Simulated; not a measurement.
# CuSe2O5: the cost of one run

Method: DFT PBE+U (U_eff = 4 eV on Cu 3d), scalar-relativistic, plane waves, PAW.

The runs add the D3(BJ) dispersion term to the functional named.

### Step 1. Starting point

Symmetry: C2/c, No. 15, monoclinic system. The conventional cell has a = 12.387 Å, b = 4.870 Å, c = 7.992 Å, α = 90.00°, β = 111.95°, γ = 90.00°. Around Cu (site symmetry -1) lie 4 O at 1.94 to 1.95 Å. Se (site symmetry 1) is surrounded by 3 O at 1.66 to 1.84 Å. O (site symmetry 2) has 2 Se at 1.84 Å as nearest neighbours. O (site symmetry 1) has 1 Se at 1.66 Å and 1 Cu at 1.94 Å as nearest neighbours. Around O (site symmetry 1) lie 1 Se at 1.67 Å and 1 Cu at 1.95 Å.

Coordinates:

```
Cu Se O
1.0
     6.19345   -2.43495    0.00000
     6.19345    2.43495    0.00000
    -2.98766    0.00000    7.41223
Cu Se O
2 4 10
Direct
  0.50000 0.50000 0.50000
  0.50000 0.50000 0.00000
  0.07540 0.20440 0.82983
  0.79560 0.92460 0.67017
  0.92460 0.79560 0.17017
  0.20440 0.07540 0.32983
  0.11800 0.88200 0.75000
  0.88200 0.11800 0.25000
  0.85030 0.40090 0.65930
  0.59910 0.14970 0.84070
  0.14970 0.59910 0.34070
  0.40090 0.85030 0.15930
  0.85370 0.39870 0.98740
  0.60130 0.14630 0.51260
  0.14630 0.60130 0.01260
  0.39870 0.85370 0.48740
```

Starting moments: Cu 1.00 μB.

### Step 2. First run, at the start cell

Input file input.yaml:

```yaml
crystal:
  lattice:
    - [6.19345, -2.43495, 0.0]
    - [6.19345, 2.43495, 0.0]
    - [-2.9876642322, 0.0, 7.4122284993]
  atoms:
    - { symbol: Cu, position: [0.5, 0.5, 0.5], spin: 1.0 }
    - { symbol: Cu, position: [0.5, 0.5, 0.0], spin: 1.0 }
    - { symbol: Se, position: [0.0754, 0.2044, 0.82983] }
    - { symbol: Se, position: [0.7956, 0.9246, 0.67017] }
    - { symbol: Se, position: [0.9246, 0.7956, 0.17017] }
    - { symbol: Se, position: [0.2044, 0.0754, 0.32983] }
    - { symbol: O, position: [0.118, 0.882, 0.75] }
    - { symbol: O, position: [0.882, 0.118, 0.25] }
    - { symbol: O, position: [0.8503, 0.4009, 0.6593] }
    - { symbol: O, position: [0.5991, 0.1497, 0.8407] }
    - { symbol: O, position: [0.1497, 0.5991, 0.3407] }
    - { symbol: O, position: [0.4009, 0.8503, 0.1593] }
    - { symbol: O, position: [0.8537, 0.3987, 0.9874] }
    - { symbol: O, position: [0.6013, 0.1463, 0.5126] }
    - { symbol: O, position: [0.1463, 0.6013, 0.0126] }
    - { symbol: O, position: [0.3987, 0.8537, 0.4874] }
basis:
  ecutwfc: 420
  ecutrho_ratio: 4
kpoints:
  mp_grid: { grid: [3, 3, 2] }
hamiltonian:
  xc: pbe
  hubbard: { sites: [{ species: Cu, l: d, u_eff: 4.0 }] }
  dispersion: d3bj
scf:
  occupations: { method: gaussian, width: 0.05 }
output:
  forces: true
  stress: true
  eigenvalues: true
  populations: true
  hubbard: { sites: [{ species: Cu, l: d }] }
magnetization:
  spin_polarized: true
```

The run is started by

```sh
dft run input.yaml --threads 8 --pin off --max-ram 22528MiB --backend cpu --events-out ev --progress --plain --runs-dir out
```

**Question.** How long does this run take on 8 threads of Intel Xeon Platinum 8259CL at 2.50GHz (Skylake/Cascade Lake), shared host, and how much memory does it need?

About 12 s, with a peak of 1.4 GiB.
